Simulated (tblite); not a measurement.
# C2H14F3GeN5Si4: the cost of one run

Computed with tblite 0.8.0 (tight binding) and PySCF 2.14.0 (DFT, with response routines of our own); each step states its level. Atoms count from 0 throughout.

## (1) The molecule as given

29 atoms, charge 0, multiplicity 1; geometry from: UFF geometry. This is the first candidate.

Bonds of the start (Å): C0–C1 1.35, C0–H15 1.07, C0–H16 1.09, C1–H17 1.07, C1–Si2 1.84, Ge4–H20 1.56, Ge4–H21 1.55, Ge4–N5 1.86, N11–H26 1.04, N11–Si12 1.80, N14–H28 1.05, N3–Ge4 1.87, N3–H19 1.04, N5–H22 1.06, N5–Si6 1.79, N7–H25 1.04, N7–Si8 1.80, Si12–F13 1.67, Si12–H27 1.47, Si12–N14 1.80, Si2–H18 1.48, Si2–N14 1.78, Si2–N3 1.82, Si6–H23 1.47 and more.

## (2) GFN2-xTB relaxation, isomer A, conformer 1

Job settings and geometry (Å):

```
{"job": {"xc": "GFN2-xTB", "basis": "xTB", "kind": "relax"}, "charge": 0, "multiplicity": 1}
C      4.557400    -0.016900     0.486000
C      3.574900     0.540200    -0.254800
Si     1.818200     0.069100     0.018100
N      0.764400     1.021500    -1.112000
Ge    -0.076100     2.349800    -0.102300
N     -1.271200     1.571900     1.096300
Si    -2.793100     1.214100     0.227100
N     -3.362800    -0.420800     0.697700
Si    -2.897000    -1.602900    -0.582400
F     -3.131200    -3.173000    -0.007400
F     -3.904200    -1.371300    -1.924200
N     -1.199500    -1.357900    -1.087100
Si    -0.098000    -2.120000     0.110800
F     -0.455700    -1.620000     1.667400
N      1.596400    -1.673000    -0.294700
H      5.579300     0.274100     0.333800
H      4.325100    -0.746000     1.256900
H      3.826300     1.266600    -1.002400
H      1.468900     0.354500     1.426600
H      1.394100     1.493300    -1.784800
H     -0.828800     3.325100    -1.056900
H      0.992500     3.160300     0.674000
H     -1.484500     2.308200     1.825900
H     -3.814800     2.191800     0.625600
H     -2.624300     1.315400    -1.226800
H     -2.880500    -0.696500     1.575900
H     -1.066100    -1.864400    -1.988200
H     -0.238600    -3.581500     0.026700
H      2.208700    -2.183700     0.386300
```

Run with:

```
$ OMP_NUM_THREADS=1 python ens_run.py task.json out
```

One launch serves the whole session.

**Question.** How long does this first job take on 1 thread of Arm Neoverse V1, shared host?

About 15 s.
